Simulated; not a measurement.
**MP2/def2-TZVP (core potential, nuclear model gaussian, paw set gaussian, start density atoms) run of [YF6]3− ([YF6]3-)**

What is the energy change on altering one bond length of [YF6]3− ([YF6]3-) at MP2/def2-TZVP (core potential, nuclear model gaussian, paw set gaussian, start density atoms)? 

The calculation is run with an electronic-structure code.

2 further runs of the same task are left out: 2 set aside as unsound or not needed.

## (1) The molecule

The species is [YF6]3− (7 atoms), meant as a singlet with charge -3. SMILES: `[F][Y-3]([F])([F])([F])([F])[F]`. The shape comes from GFN2-xTB, which is rough for such elements, and wasn't checked as a minimum.

Bond lengths: Y1–F2 2.327 Å, Y1–F3 2.326 Å, Y1–F4 2.326 Å, Y1–F5 2.325 Å, Y1–F6 2.328 Å, Y1–F7 2.327 Å. Some angles: F2–Y1–F3 180.0°, F2–Y1–F4 90.0°, F2–Y1–F5 90.0°, F2–Y1–F6 90.1°, F2–Y1–F7 90.0°, F3–Y1–F4 90.0°, F3–Y1–F5 90.0°, F3–Y1–F6 89.9°, F3–Y1–F7 90.0°, F4–Y1–F5 179.9°.

## (2) The energy at MP2/def2-TZVP (core potential, nuclear model gaussian, paw set gaussian, start density atoms)

Contents of run.yaml:

```yaml
crystal:
  periodic: [false, false, false]
  atoms:
    - symbol: "Y"
      position_ang: [0.000150, -0.000440, 0.000520]
    - symbol: F
      position_ang: [-0.018220, -0.010730, 2.327710]
    - symbol: F
      position_ang: [0.016790, 0.010260, -2.325870]
    - symbol: F
      position_ang: [2.326530, 0.004660, 0.017320]
    - symbol: F
      position_ang: [-2.324850, -0.003590, -0.017030]
    - symbol: F
      position_ang: [-0.006300, 2.327070, 0.007340]
    - symbol: F
      position_ang: [0.005900, -2.327240, -0.009990]
basis:
  gaussian:
    orbitals: def2-TZVP
    nuclear_model: gaussian
total_charge: -3
correlation:
  method: mp2
  frozen_orbitals: {F: 1, "Y": 0}
scf:
  omitted_lower_state_checks: [increment, atomic_configurations]
```

The run is started by

```
dft run run.yaml --threads 1 --pin off --max-ram 3480MiB --events-out events.jsonl --progress --plain --runs-dir runs
```

Log:

```text
Warning: RAYON_NUM_THREADS=1 ignored (pool sized by the plan → 1); use --threads N
Functional definition: HF
  name "HF"
  exchange = exact_x
  correlation = 0
these checks for a lower state are left out or cut short: increment
1589 factors; integrals over basis functions are off by at most 9.2e-4 eV
mean field evaluation 1: about -17275.0027 eV, gradient 2.0e1 eV
mean field evaluation 2: about -17275.3526 eV, gradient 1.9e1 eV
mean field evaluation 4: about -17276.2888 eV, gradient 1.9e0 eV
mean field evaluation 8: about -17276.2967 eV, gradient 7.4e-2 eV
mean field -17276.29673793 eV, -634.8921948245 hartree, gradient 1.9e-6 eV, S^2 0.000000; 0 other end points of the search recorded, 0 dependent functions left out
6 core orbitals not correlated: weight in the atoms' cores, before any rotation towards them, 1.000 or more for the frozen orbitals, at most 0.000 for the correlated occupied ones
reference -17276.29673793 eV, -634.8921948245 hartree; 28, 28 occupied and 192, 192 virtual orbitals, 1589 factors
second order -49.78053989 eV of doubles, -0.00000000 eV of singles
Total energy: -17326.07727782 eV, -636.7215959231 hartree
Checks for a lower state left out: increment
```

Wall time 11 s (1 thread of Intel Xeon at 2.70GHz, shared host).

## (3) The distorted shape

Contents of run.yaml:

```yaml
crystal:
  periodic: [false, false, false]
  atoms:
    - symbol: "Y"
      position_ang: [0.930154, 0.000820, 0.007540]
    - symbol: F
      position_ang: [0.911784, -0.009470, 2.334730]
    - symbol: F
      position_ang: [0.946794, 0.011520, -2.318850]
    - symbol: F
      position_ang: [3.256534, 0.005920, 0.024340]
    - symbol: F
      position_ang: [-2.324850, -0.003590, -0.017030]
    - symbol: F
      position_ang: [0.923704, 2.328330, 0.014360]
    - symbol: F
      position_ang: [0.935904, -2.325980, -0.002970]
basis:
  gaussian:
    orbitals: def2-TZVP
    nuclear_model: gaussian
total_charge: -3
correlation:
  method: mp2
  frozen_orbitals: {F: 1, "Y": 0}
scf:
  omitted_lower_state_checks: [increment, atomic_configurations]
```

The run is started by

```
dft run run.yaml --threads 1 --pin off --max-ram 3480MiB --events-out events.jsonl --progress --plain --runs-dir runs
```

Log:

```text
Warning: RAYON_NUM_THREADS=1 ignored (pool sized by the plan → 1); use --threads N
[... 4 set-up lines as earlier in the session ...]
these checks for a lower state are left out or cut short: increment
1589 factors; integrals over basis functions are off by at most 9.5e-4 eV
mean field evaluation 1: about -17274.0921 eV, gradient 2.1e1 eV
mean field evaluation 2: about -17274.4295 eV, gradient 2.1e1 eV
mean field evaluation 4: about -17275.5662 eV, gradient 3.0e0 eV
mean field evaluation 8: about -17275.5830 eV, gradient 7.5e-2 eV
mean field -17275.58306594 eV, -634.8659678627 hartree, gradient 1.8e-6 eV, S^2 0.000000; 0 other end points of the search recorded, 0 dependent functions left out
6 core orbitals not correlated: weight in the atoms' cores, before any rotation towards them, 1.000 or more for the frozen orbitals, at most 0.000 for the correlated occupied ones
reference -17275.58306594 eV, -634.8659678627 hartree; 28, 28 occupied and 192, 192 virtual orbitals, 1589 factors
second order -49.73649080 eV of doubles, -0.00000000 eV of singles
Total energy: -17325.31955675 eV, -636.6937501871 hartree
Checks for a lower state left out: increment
```

It took 11 s on 1 thread of Intel Xeon at 2.70GHz, shared host.

## (4) Summary of results

At MP2/def2-TZVP (core potential, nuclear model gaussian, paw set gaussian, start density atoms), 6 core orbitals frozen:

```
                                                         quantity          value
                                        first shape: total energy  -636.72160 Eh
         first shape: correlation energy (6 core orbitals frozen)    -1829.4 mEh
                                    distorted shape: total energy  -636.69375 Eh
     distorted shape: correlation energy (6 core orbitals frozen)    -1827.8 mEh
energy change with the Y1–F5 bond stretched from 2.325 to 3.255 Å       0.758 eV
```

With the Y1–F5 bond stretched from 2.325 to 3.255 Å the energy rises by 0.76 eV (17.5 kcal/mol). The first shape isn't relaxed at this level, so the change isn't measured from a minimum.
